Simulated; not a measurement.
# Sn4SeS3: properties of a relaxed candidate, part 4 of 4

This session takes a relaxed cell of Sn4SeS3 and sets out to compute bands, density of states and charges, tighten the relaxation, test it by its phonons and get its elastic tensor.

DFT PBE, scalar-relativistic, plane waves, PAW. Earlier steps stand in the parts before.

**8. Strained cells: the elastic tensor**

File input.yaml:

```yaml
crystal:
  lattice:
    - [2.0872500021, 1.2050743506, 13.6251046995]
    - [-2.0872500021, 1.2050743506, 13.6251046995]
    - [0.0, -2.4101487012, 13.6251046995]
  atoms:
    - { symbol: Sn, position: [0.6224698, 0.6224698, 0.6224698] }
    - { symbol: Sn, position: [0.8741591413, 0.8741591413, 0.8741591413] }
    - { symbol: Sn, position: [0.1258408587, 0.1258408587, 0.1258408587] }
    - { symbol: Sn, position: [0.3775302, 0.3775302, 0.3775302] }
    - { symbol: Se, position: [0.0, 0.0, 0.0] }
    - { symbol: S, position: [0.2483594915, 0.2483594915, 0.2483594915] }
    - { symbol: S, position: [0.5, 0.5, 0.5] }
    - { symbol: S, position: [0.7516405085, 0.7516405085, 0.7516405085] }
basis:
  ecutwfc: 420
kpoints:
  mp_grid: { grid: [12, 12, 12] }
hamiltonian:
  xc: pbe
scf:
  occupations: { method: gaussian, width: 0.01 }
output:
  forces: true
  stress: true
  eigenvalues: true
elastic:
  mode: relaxed_ion
  stencil: two_point
```

Command:

```
$ dft run input.yaml --threads 4 --pin off --max-ram 8192MiB --backend cpu --events-out ev --progress --plain --runs-dir out
```

The log of the run:

```text
Warning: RAYON_NUM_THREADS=4 ignored (pool sized by the plan → 4); use --threads N
Engine: dft, aarch64-unknown-linux-gnu
Pseudopotentials: kind: paw
Pseudopotential: Sn, paw, valence charge 14, recommended cutoff 420 eV (normal), Sn.paw
Pseudopotential: Se, paw, valence charge 16, recommended cutoff 420 eV (normal), Se.paw
Pseudopotential: S, paw, valence charge 6, recommended cutoff 420 eV (normal), S.paw
Functional definition: PBE
  parameter kappa = 0.804
  parameter beta = 0.06672455060314922
  exchange = pbe_x(kappa = kappa, mu = beta*pi^2/3)
  correlation = pbe_c(beta = beta)
Crystal: 8 atoms, lattice volume = 205.627 Å³
Basis set: ecut = 420 eV, 3951 PW (Γ), exchange–correlation on 192×192×192 points (8 copies of the dense FFT grid, shifted against one another)
Bands: 54, of which v1, the nominal top of the filled ones, is band 45 counted from 1 (44 counted from 0)
Symmetry: 12 space group operations
Space group: R-3m (ITA 166), of the structure as read, at distance tolerance 5.9e-5 Å
k-points: 189 of 1728
Non-local potential: Sn, projectors of the file, l = 0: 2, l = 1: 2, l = 2: 2, l = 3: 2
Non-local potential: Se, projectors of the file, l = 0: 2, l = 1: 2, l = 2: 3, l = 3: 1
Non-local potential: S, projectors of the file, l = 0: 2, l = 1: 2, l = 2: 2
PAW form: soft (Blöchl's): semilocal exchange-correlation on the pseudo side does not see the compensation charge
PAW one-centre angular grid: Sn, 590 points (default); XC on 64 Gauss nodes
PAW one-centre angular grid: Se, 590 points (default); XC on 64 Gauss nodes
PAW one-centre angular grid: S, 110 points (default); XC on 64 Gauss nodes
Initial density: superposition of atomic densities (neutral atoms: chi_scale 0, normalization atom), corrected by the library's trained network
Initial wavefunctions: pseudopotential atomic-orbital guess
Functional: x = pbe(κ = 0.804, μ = 0.2195149727645171), c = pbe(β = 0.06672455060314922)
SCF iter   1: F=—  HF=-32275.426926 eV  |F-HF|=—  |Δ(HF+E_count)|=         —  Δρ=8.32e-4  dr2=2.54e-3  ethr=1.77e-3  ⟨swp⟩=6.1  Hψ=39430  notcnv=0  defer=1
preconditioner: auto → Resta (q_TF=auto, 2.377 Å⁻¹)  ε∞=3.0  [insulator: Δε(μ)=0.231 eV  Ē_g=16.186 eV  σ=0.010 eV  W_gap=1.00  n_scr=52 (ndim 8)  ℏωp=23.2 eV  f_vac=0.001  D(μ)=0.00/eV (n_scr^D=0)  ε∞_Penn≈3.0]
SCF iter   2: F=—  HF=-32275.424014 eV  |F-HF|=—  |Δ(HF+E_count)|=   2.91e-3  Δρ=5.60e-4  dr2=7.93e-4  ethr=2.82e-6  ⟨swp⟩=2.6  Hψ=21707  notcnv=0  defer=672
SCF iter   3: F=—  HF=-32275.424073 eV  |F-HF|=—  |Δ(HF+E_count)|=   5.88e-5  Δρ=1.88e-4  dr2=9.05e-5  ethr=8.81e-7  ⟨swp⟩=2.2  Hψ=18123  notcnv=0  defer=672
SCF iter   4: F=—  HF=-32275.424049 eV  |F-HF|=—  |Δ(HF+E_count)|=   2.37e-5  Δρ=7.00e-5  dr2=9.26e-6  ethr=1.01e-7  ⟨swp⟩=2.0  Hψ=18039  notcnv=0  defer=672
SCF iter   5: F=—  HF=-32275.424052 eV  |F-HF|=—  |Δ(HF+E_count)|=   2.85e-6  Δρ=1.75e-5  dr2=8.58e-7  ethr=1.03e-8  ⟨swp⟩=2.0  Hψ=18039  notcnv=0  defer=672
SCF iter   6: F=—  HF=-32275.423957 eV  |F-HF|=—  |Δ(HF+E_count)|=   9.52e-5  Δρ=6.59e-6  dr2=8.96e-8  ethr=9.53e-10  ⟨swp⟩=2.0  Hψ=18039  notcnv=0  defer=672
SCF iter   7: F=—  HF=-32275.423957 eV  |F-HF|=—  |Δ(HF+E_count)|=   2.10e-7  Δρ=1.64e-6  dr2=7.55e-9  ethr=9.95e-11  ⟨swp⟩=3.0  Hψ=17719  notcnv=0  defer=672
SCF iter   8: F=—  HF=-32275.423957 eV  |F-HF|=—  |Δ(HF+E_count)|=  3.35e-10  Δρ=4.19e-7  dr2=9.49e-10  ethr=8.39e-12  ⟨swp⟩=2.0  Hψ=18039  notcnv=0  defer=672
SCF iter   9: F=—  HF=-32275.423957 eV  |F-HF|=—  |Δ(HF+E_count)|=  1.96e-10  Δρ=1.37e-7  dr2=2.44e-10  ethr=1.05e-12  ⟨swp⟩=2.0  Hψ=18039  notcnv=0  defer=672
SCF iter  10: F=—  HF=-32275.423957 eV  |F-HF|=—  |Δ(HF+E_count)|=  2.91e-11  Δρ=3.92e-8  dr2=5.37e-12  ethr=2.71e-13 (applied; sched 1.00e-12)  ⟨swp⟩=2.3  Hψ=14712  notcnv=0  defer=672
SCF iter  11: F=—  HF=-32275.423957 eV  |F-HF|=—  |Δ(HF+E_count)|=    0.00e0  Δρ=1.06e-8  dr2=2.24e-13  ethr=5.97e-15 (applied; sched 1.00e-12)  ⟨swp⟩=2.0  Hψ=18039  notcnv=0  defer=672
SCF iter  12: F=-32275.423957 eV  HF=-32275.423957 eV  |F-HF|=7.28e-12  |Δ(HF+E_count)|=    0.00e0  Δρ=2.84e-9  dr2=1.79e-14  ethr=1.00e-12  ⟨swp⟩=9.4  Hψ=43932  notcnv=0
SCF 1 converged in 12 iterations: F = -32275.423957 eV  dr2 = 1.79e-14
Crystal: 8 atoms, lattice volume = 205.215 Å³
Symmetry: 4 space group operations
k-points: 476 of 1728
Initial density: handed on by an earlier stage of this run
Initial wavefunctions: pseudopotential atomic-orbital guess (no wavefunctions were taken with the density)
iter 1 solved again at ethr=8.59e-6 eV; its pass at ethr=3.10e-3 eV (dr2=7.73e-3 eV) is discarded
SCF iter   1: F=—  HF=-32275.428772 eV  |F-HF|=—  |Δ(HF+E_count)|=         —  Δρ=2.86e-3  dr2=9.15e-3  ethr=8.59e-6  ⟨swp⟩=4.0  Hψ=155616  notcnv=0
preconditioner: auto → Resta (q_TF=auto, 2.378 Å⁻¹)  ε∞=3.1  [insulator: Δε(μ)=0.218 eV  Ē_g=16.156 eV  σ=0.010 eV  W_gap=1.00  n_scr=52 (ndim 8)  ℏωp=23.2 eV  f_vac=0.001  D(μ)=0.00/eV (n_scr^D=0)  ε∞_Penn≈3.1]
SCF iter   2: F=—  HF=-32275.424826 eV  |F-HF|=—  |Δ(HF+E_count)|=   3.95e-3  Δρ=1.28e-3  dr2=1.76e-3  ethr=8.59e-6  ⟨swp⟩=2.3  Hψ=49234  notcnv=0  defer=1
SCF iter   3: F=—  HF=-32275.423895 eV  |F-HF|=—  |Δ(HF+E_count)|=   9.31e-4  Δρ=2.02e-4  dr2=5.66e-5  ethr=1.96e-6  ⟨swp⟩=2.4  Hψ=48108  notcnv=0  defer=1
SCF iter   4: F=—  HF=-32275.423818 eV  |F-HF|=—  |Δ(HF+E_count)|=   7.70e-5  Δρ=3.44e-5  dr2=2.57e-6  ethr=6.29e-8  ⟨swp⟩=2.0  Hψ=47123  notcnv=0  defer=1
SCF iter   5: F=—  HF=-32275.423722 eV  |F-HF|=—  |Δ(HF+E_count)|=   9.54e-5  Δρ=1.73e-5  dr2=4.89e-7  ethr=2.86e-9  ⟨swp⟩=2.0  Hψ=47123  notcnv=0  defer=1
SCF iter   6: F=—  HF=-32275.423723 eV  |F-HF|=—  |Δ(HF+E_count)|=   1.06e-7  Δρ=3.27e-6  dr2=3.09e-8  ethr=5.43e-10  ⟨swp⟩=2.2  Hψ=36031  notcnv=0  defer=1
SCF iter   7: F=—  HF=-32275.423723 eV  |F-HF|=—  |Δ(HF+E_count)|=   1.90e-8  Δρ=8.90e-7  dr2=7.38e-9  ethr=3.43e-11  ⟨swp⟩=2.8  Hψ=46570  notcnv=0  defer=1
SCF iter   8: F=—  HF=-32275.423723 eV  |F-HF|=—  |Δ(HF+E_count)|=  6.48e-10  Δρ=3.04e-7  dr2=5.40e-10  ethr=8.20e-12  ⟨swp⟩=2.4  Hψ=42872  notcnv=0  defer=1
SCF iter   9: F=—  HF=-32275.423723 eV  |F-HF|=—  |Δ(HF+E_count)|=  2.73e-10  Δρ=1.06e-7  dr2=5.06e-11  ethr=6.00e-13 (applied; sched 1.00e-12)  ⟨swp⟩=2.0  Hψ=33475  notcnv=0  defer=1
SCF iter  10: F=—  HF=-32275.423723 eV  |F-HF|=—  |Δ(HF+E_count)|=  7.28e-12  Δρ=3.75e-8  dr2=4.05e-12  ethr=5.62e-14 (applied; sched 1.00e-12)  ⟨swp⟩=2.0  Hψ=44630  notcnv=0  defer=1
SCF iter  11: F=—  HF=-32275.423723 eV  |F-HF|=—  |Δ(HF+E_count)|=  3.64e-12  Δρ=9.32e-9  dr2=2.13e-13  ethr=4.50e-15 (applied; sched 1.00e-12)  ⟨swp⟩=2.0  Hψ=44788  notcnv=0  defer=1
SCF iter  12: F=-32275.423723 eV  HF=-32275.423723 eV  |F-HF|=0.00e0  |Δ(HF+E_count)|=  3.64e-12  Δρ=1.95e-9  dr2=9.18e-15  ethr=1.00e-12  ⟨swp⟩=5.0  Hψ=80329  notcnv=0
SCF 2 converged in 12 iterations: F = -32275.423723 eV  dr2 = 9.18e-15
relax step   1: F+E_penalty+E_count = -32275.42372257 eV  Δ(F+E_penalty+E_count) = +0.000e0 eV  max|allowed force component| = 1.050e-3 eV/Å  Δτ_max = 0.0000 Å  (12 SCF iters, accepted)
Initial wavefunctions: those handed on with the density
iter 1 solved again at ethr=1.52e-10 eV; its pass at ethr=3.10e-3 eV (dr2=1.36e-7 eV) is discarded
SCF iter   1: F=—  HF=-32275.423777 eV  |F-HF|=—  |Δ(HF+E_count)|=         —  Δρ=9.45e-6  dr2=1.36e-7  ethr=1.52e-10  ⟨swp⟩=3.0  Hψ=88467  notcnv=0  defer=858
preconditioner: auto → Resta (q_TF=auto, 2.378 Å⁻¹)  ε∞=3.0  [insulator: Δε(μ)=0.221 eV  Ē_g=16.195 eV  σ=0.010 eV  W_gap=1.00  n_scr=52 (ndim 8)  ℏωp=23.2 eV  f_vac=0.001  D(μ)=0.00/eV (n_scr^D=0)  ε∞_Penn≈3.0]
SCF iter   2: F=—  HF=-32275.423723 eV  |F-HF|=—  |Δ(HF+E_count)|=   5.38e-5  Δρ=5.02e-6  dr2=3.58e-8  ethr=1.51e-10  ⟨swp⟩=2.8  Hψ=38917  notcnv=0  defer=858
SCF iter   3: F=—  HF=-32275.423723 eV  |F-HF|=—  |Δ(HF+E_count)|=   7.40e-9  Δρ=1.34e-6  dr2=7.56e-9  ethr=3.97e-11  ⟨swp⟩=2.1  Hψ=28704  notcnv=0  defer=858
SCF iter   4: F=—  HF=-32275.423723 eV  |F-HF|=—  |Δ(HF+E_count)|=  6.88e-10  Δρ=3.24e-7  dr2=2.94e-10  ethr=8.40e-12  ⟨swp⟩=2.0  Hψ=29135  notcnv=0  defer=858
SCF iter   5: F=—  HF=-32275.423723 eV  |F-HF|=—  |Δ(HF+E_count)|=  6.55e-11  Δρ=1.11e-7  dr2=3.08e-11  ethr=3.26e-13 (applied; sched 1.00e-12)  ⟨swp⟩=2.0  Hψ=38406  notcnv=0  defer=1704
SCF iter   6: F=—  HF=-32275.423723 eV  |F-HF|=—  |Δ(HF+E_count)|=  1.82e-11  Δρ=2.69e-8  dr2=2.09e-12  ethr=3.42e-14 (applied; sched 1.00e-12)  ⟨swp⟩=2.0  Hψ=31596  notcnv=0  defer=1711
SCF iter   7: F=—  HF=-32275.423723 eV  |F-HF|=—  |Δ(HF+E_count)|=  7.28e-12  Δρ=6.84e-9  dr2=1.13e-13  ethr=2.33e-15 (applied; sched 1.00e-12)  ⟨swp⟩=2.0  Hψ=45413  notcnv=0  defer=1711
SCF iter   8: F=-32275.423723 eV  HF=-32275.423723 eV  |F-HF|=0.00e0  |Δ(HF+E_count)|=  3.64e-12  Δρ=2.12e-9  dr2=1.11e-14  ethr=1.00e-12  ⟨swp⟩=4.8  Hψ=92851  notcnv=0
SCF 3 converged in 8 iterations: F = -32275.423723 eV  dr2 = 1.11e-14
relax step   2: F+E_penalty+E_count = -32275.42372317 eV  Δ(F+E_penalty+E_count) = -5.987e-7 eV  max|allowed force component| = 5.245e-4 eV/Å  Δτ_max = 0.0005 Å  (8 SCF iters, accepted)
SCF iter   1: F=—  HF=-32275.423777 eV  |F-HF|=—  |Δ(HF+E_count)|=         —  Δρ=5.54e-6  dr2=4.32e-8  ethr=4.66e-10  ⟨swp⟩=5.2  Hψ=94310  notcnv=0  defer=1575
preconditioner: auto → Resta (q_TF=auto, 2.378 Å⁻¹)  ε∞=3.0  [insulator: Δε(μ)=0.222 eV  Ē_g=16.195 eV  σ=0.010 eV  W_gap=1.00  n_scr=52 (ndim 8)  ℏωp=23.2 eV  f_vac=0.001  D(μ)=0.00/eV (n_scr^D=0)  ε∞_Penn≈3.0]
SCF iter   2: F=—  HF=-32275.423723 eV  |F-HF|=—  |Δ(HF+E_count)|=   5.37e-5  Δρ=2.94e-6  dr2=1.31e-8  ethr=4.80e-11  ⟨swp⟩=2.0  Hψ=39218  notcnv=0  defer=1578
SCF iter   3: F=—  HF=-32275.423723 eV  |F-HF|=—  |Δ(HF+E_count)|=   2.52e-9  Δρ=7.06e-7  dr2=1.69e-9  ethr=1.46e-11  ⟨swp⟩=2.0  Hψ=29950  notcnv=0  defer=1578
SCF iter   4: F=—  HF=-32275.423723 eV  |F-HF|=—  |Δ(HF+E_count)|=  2.15e-10  Δρ=2.46e-7  dr2=1.77e-10  ethr=1.88e-12  ⟨swp⟩=2.4  Hψ=37047  notcnv=0  defer=1578
SCF iter   5: F=—  HF=-32275.423723 eV  |F-HF|=—  |Δ(HF+E_count)|=  2.55e-11  Δρ=8.16e-8  dr2=2.66e-11  ethr=1.97e-13 (applied; sched 1.00e-12)  ⟨swp⟩=2.4  Hψ=38086  notcnv=0  defer=1711
SCF iter   6: F=—  HF=-32275.423723 eV  |F-HF|=—  |Δ(HF+E_count)|=  3.64e-12  Δρ=2.58e-8  dr2=2.98e-12  ethr=2.96e-14 (applied; sched 1.00e-12)  ⟨swp⟩=2.1  Hψ=36866  notcnv=0  defer=1711
SCF iter   7: F=—  HF=-32275.423723 eV  |F-HF|=—  |Δ(HF+E_count)|=  7.28e-12  Δρ=7.52e-9  dr2=1.44e-13  ethr=3.31e-15 (applied; sched 1.00e-12)  ⟨swp⟩=2.2  Hψ=44563  notcnv=0  defer=1711
SCF iter   8: F=-32275.423723 eV  HF=-32275.423723 eV  |F-HF|=7.28e-12  |Δ(HF+E_count)|=    0.00e0  Δρ=2.66e-9  dr2=1.82e-14  ethr=1.00e-12  ⟨swp⟩=4.8  Hψ=93940  notcnv=0
SCF 4 converged in 8 iterations: F = -32275.423723 eV  dr2 = 1.82e-14
relax step   3: F+E_penalty+E_count = -32275.42372337 eV  Δ(F+E_penalty+E_count) = -2.089e-7 eV  max|allowed force component| = 3.756e-4 eV/Å  Δτ_max = 0.0003 Å  (8 SCF iters, accepted)
[... from here on, the SCF cycles and remarks between the steps are left out ...]
relax step   4: F+E_penalty+E_count = -32275.42372345 eV  Δ(F+E_penalty+E_count) = -7.146e-8 eV  max|allowed force component| = 1.383e-4 eV/Å  Δτ_max = 0.0001 Å  (11 SCF iters, accepted)
relax step   5: F+E_penalty+E_count = -32275.42372346 eV  Δ(F+E_penalty+E_count) = -1.845e-8 eV  max|allowed force component| = 1.299e-5 eV/Å  Δτ_max = 0.0001 Å  (11 SCF iters, accepted)
relax step   1: F+E_penalty+E_count = -32275.42372390 eV  Δ(F+E_penalty+E_count) = +0.000e0 eV  max|allowed force component| = 1.051e-3 eV/Å  Δτ_max = 0.0000 Å  (12 SCF iters, accepted)
relax step   2: F+E_penalty+E_count = -32275.42372450 eV  Δ(F+E_penalty+E_count) = -6.010e-7 eV  max|allowed force component| = 5.295e-4 eV/Å  Δτ_max = 0.0005 Å  (8 SCF iters, accepted)
relax step   3: F+E_penalty+E_count = -32275.42372472 eV  Δ(F+E_penalty+E_count) = -2.247e-7 eV  max|allowed force component| = 3.654e-4 eV/Å  Δτ_max = 0.0003 Å  (8 SCF iters, accepted)
relax step   4: F+E_penalty+E_count = -32275.42372479 eV  Δ(F+E_penalty+E_count) = -6.778e-8 eV  max|allowed force component| = 1.282e-4 eV/Å  Δτ_max = 0.0001 Å  (11 SCF iters, accepted)
relax step   5: F+E_penalty+E_count = -32275.42372481 eV  Δ(F+E_penalty+E_count) = -1.843e-8 eV  max|allowed force component| = 4.366e-6 eV/Å  Δτ_max = 0.0001 Å  (11 SCF iters, accepted)
relax step   1: F+E_penalty+E_count = -32275.42375341 eV  Δ(F+E_penalty+E_count) = +0.000e0 eV  max|allowed force component| = 1.878e-3 eV/Å  Δτ_max = 0.0000 Å  (12 SCF iters, accepted)
relax step   2: F+E_penalty+E_count = -32275.42375275 eV  Δ(F+E_penalty+E_count) = +6.601e-7 eV  max|allowed force component| = 2.575e-3 eV/Å  Δτ_max = 0.0008 Å  (9 SCF iters, rejected (line search))
SCF iter   1: F=—  HF=-32275.423807 eV  |F-HF|=—  |Δ(HF+E_count)|=         —  Δρ=1.21e-5  dr2=3.67e-7  ethr=4.22e-9  ⟨swp⟩=5.0  Hψ=34269  notcnv=0  defer=150
SCF iter   2: F=—  HF=-32275.423754 eV  |F-HF|=—  |Δ(HF+E_count)|=   5.31e-5  Δρ=6.50e-6  dr2=1.18e-7  ethr=4.08e-10  ⟨swp⟩=1.7  Hψ=13403  notcnv=0  defer=141
SCF iter   3: F=—  HF=-32275.423754 eV  |F-HF|=—  |Δ(HF+E_count)|=   8.21e-9  Δρ=1.46e-6  dr2=1.40e-8  ethr=1.31e-10  ⟨swp⟩=2.0  Hψ=11620  notcnv=0  defer=141
SCF iter   4: F=—  HF=-32275.423754 eV  |F-HF|=—  |Δ(HF+E_count)|=  2.55e-11  Δρ=5.37e-7  dr2=1.00e-9  ethr=1.55e-11  ⟨swp⟩=2.2  Hψ=13232  notcnv=0  defer=141
SCF iter   5: F=—  HF=-32275.423754 eV  |F-HF|=—  |Δ(HF+E_count)|=  4.00e-10  Δρ=1.91e-7  dr2=1.26e-10  ethr=1.11e-12  ⟨swp⟩=2.0  Hψ=13312  notcnv=0  defer=141
SCF iter   6: F=—  HF=-32275.423754 eV  |F-HF|=—  |Δ(HF+E_count)|=  4.00e-11  Δρ=5.37e-8  dr2=6.83e-12  ethr=1.40e-13 (applied; sched 1.00e-12)  ⟨swp⟩=2.1  Hψ=14409  notcnv=0  defer=668
SCF iter   7: F=—  HF=-32275.423754 eV  |F-HF|=—  |Δ(HF+E_count)|=  7.28e-12  Δρ=1.27e-8  dr2=5.07e-13  ethr=7.58e-15 (applied; sched 1.00e-12)  ⟨swp⟩=2.0  Hψ=15640  notcnv=0  defer=670
SCF iter   8: F=-32275.423754 eV  HF=-32275.423754 eV  |F-HF|=3.64e-12  |Δ(HF+E_count)|=  3.64e-12  Δρ=4.24e-9  dr2=6.10e-14  ethr=1.00e-12  ⟨swp⟩=5.1  Hψ=37142  notcnv=0
SCF 16 converged in 8 iterations: F = -32275.423754 eV  dr2 = 6.10e-14
relax step   3: F+E_penalty+E_count = -32275.42375407 eV  Δ(F+E_penalty+E_count) = -6.551e-7 eV  max|allowed force component| = 3.632e-5 eV/Å  Δτ_max = 0.0003 Å  (8 SCF iters, accepted)
iter 1 solved again at ethr=1.00e-12 eV; its pass at ethr=3.10e-3 eV (dr2=8.37e-10 eV) is discarded
SCF iter   1: F=—  HF=-32275.423807 eV  |F-HF|=—  |Δ(HF+E_count)|=         —  Δρ=6.97e-7  dr2=8.85e-10  ethr=1.00e-12  ⟨swp⟩=2.6  Hψ=42267  notcnv=0
SCF iter   2: F=—  HF=-32275.423754 eV  |F-HF|=—  |Δ(HF+E_count)|=   5.31e-5  Δρ=3.60e-7  dr2=2.80e-10  ethr=9.83e-13 (applied; sched 1.00e-12)  ⟨swp⟩=3.0  Hψ=20757  notcnv=0
SCF iter   3: F=—  HF=-32275.423754 eV  |F-HF|=—  |Δ(HF+E_count)|=  3.27e-11  Δρ=2.37e-7  dr2=1.08e-10  ethr=3.11e-13 (applied; sched 1.00e-12)  ⟨swp⟩=1.0  Hψ=10213  notcnv=0
SCF iter   4: F=—  HF=-32275.423754 eV  |F-HF|=—  |Δ(HF+E_count)|=  1.46e-11  Δρ=1.47e-7  dr2=3.88e-11  ethr=1.20e-13 (applied; sched 1.00e-12)  ⟨swp⟩=1.1  Hψ=10227  notcnv=0
SCF iter   5: F=—  HF=-32275.423754 eV  |F-HF|=—  |Δ(HF+E_count)|=  7.28e-12  Δρ=1.02e-7  dr2=1.89e-11  ethr=4.32e-14 (applied; sched 1.00e-12)  ⟨swp⟩=1.0  Hψ=10209  notcnv=0  defer=1
SCF iter   6: F=—  HF=-32275.423754 eV  |F-HF|=—  |Δ(HF+E_count)|=  1.46e-11  Δρ=7.68e-8  dr2=1.07e-11  ethr=2.09e-14 (applied; sched 1.00e-12)  ⟨swp⟩=1.0  Hψ=10208  notcnv=0
SCF iter   7: F=—  HF=-32275.423754 eV  |F-HF|=—  |Δ(HF+E_count)|=  7.28e-12  Δρ=5.99e-8  dr2=6.55e-12  ethr=1.19e-14 (applied; sched 1.00e-12)  ⟨swp⟩=1.0  Hψ=10206  notcnv=0
SCF iter   8: F=—  HF=-32275.423754 eV  |F-HF|=—  |Δ(HF+E_count)|=  1.09e-11  Δρ=2.09e-8  dr2=7.99e-13  ethr=7.28e-15 (applied; sched 1.00e-12)  ⟨swp⟩=2.0  Hψ=10973  notcnv=0
SCF iter   9: F=—  HF=-32275.423754 eV  |F-HF|=—  |Δ(HF+E_count)|=  1.46e-11  Δρ=8.64e-9  dr2=1.44e-13  ethr=8.87e-16 (applied; sched 1.00e-12)  ⟨swp⟩=1.9  Hψ=10684  notcnv=0
iter 10 did not close the SCF: its close was put off for the readings that it lacked (scf_convergence_deferred on its scf_iter line)
SCF iter  10: F=-32275.423754 eV  HF=-32275.423754 eV  |F-HF|=1.46e-11  |Δ(HF+E_count)|=  7.28e-12  Δρ=4.70e-10  dr2=5.17e-16  ethr=1.60e-16 (applied; sched 1.00e-12)  ⟨swp⟩=2.0  Hψ=13828  notcnv=0
iter 11 did not close the SCF: its close was put off for the readings that it lacked (scf_convergence_deferred on its scf_iter line)
SCF iter  11: F=-32275.423754 eV  HF=-32275.423754 eV  |F-HF|=0.00e0  |Δ(HF+E_count)|=  3.64e-12  Δρ=1.56e-10  dr2=7.50e-17  ethr=1.11e-16 (applied; sched 1.00e-12)  ⟨swp⟩=1.0  Hψ=10207  notcnv=0
iter 12 did not close the SCF: its close was put off for the readings that it lacked (scf_convergence_deferred on its scf_iter line)
SCF iter  12: F=-32275.423754 eV  HF=-32275.423754 eV  |F-HF|=7.28e-12  |Δ(HF+E_count)|=  7.28e-12  Δρ=5.31e-11  dr2=7.99e-18  ethr=1.11e-16 (applied; sched 1.00e-12)  ⟨swp⟩=1.0  Hψ=10206  notcnv=0
iter 13 did not close the SCF: its close was put off for the readings that it lacked (scf_convergence_deferred on its scf_iter line)
SCF iter  13: F=-32275.423754 eV  HF=-32275.423754 eV  |F-HF|=7.28e-12  |Δ(HF+E_count)|=  1.46e-11  Δρ=2.38e-11  dr2=1.28e-18  ethr=1.11e-16 (applied; sched 1.00e-12)  ⟨swp⟩=1.0  Hψ=10206  notcnv=0
```

Run time: 27 min. Hardware: 4 threads of Arm Neoverse V1, shared host.

The run hit its time limit, so its numbers aren't used.

**9. What came out**

This closing draws on all 4 parts.

| quantity | value |
| --- | --- |
| gap | 0.11 eV, indirect on the path |
| Bader charges | Sn +0.94 to +1.01, Se -0.88, S -1.01 e |

In words: It has a gap of 0.11 eV, with the valence top between Γ and S0 and the conduction bottom between S2 and F on the path. Of the projected weight, the top eV of the valence band is S 3p (39 %) and Sn 5s (26 %), and the lowest eV of the conduction band Sn 5p (72 %). By Bader's charges (1.0 e at most) the bonding is polar. The path finds a smaller gap than the mesh does.

Spin-orbit coupling is left out, though the cell holds Sn; it can move the gap.
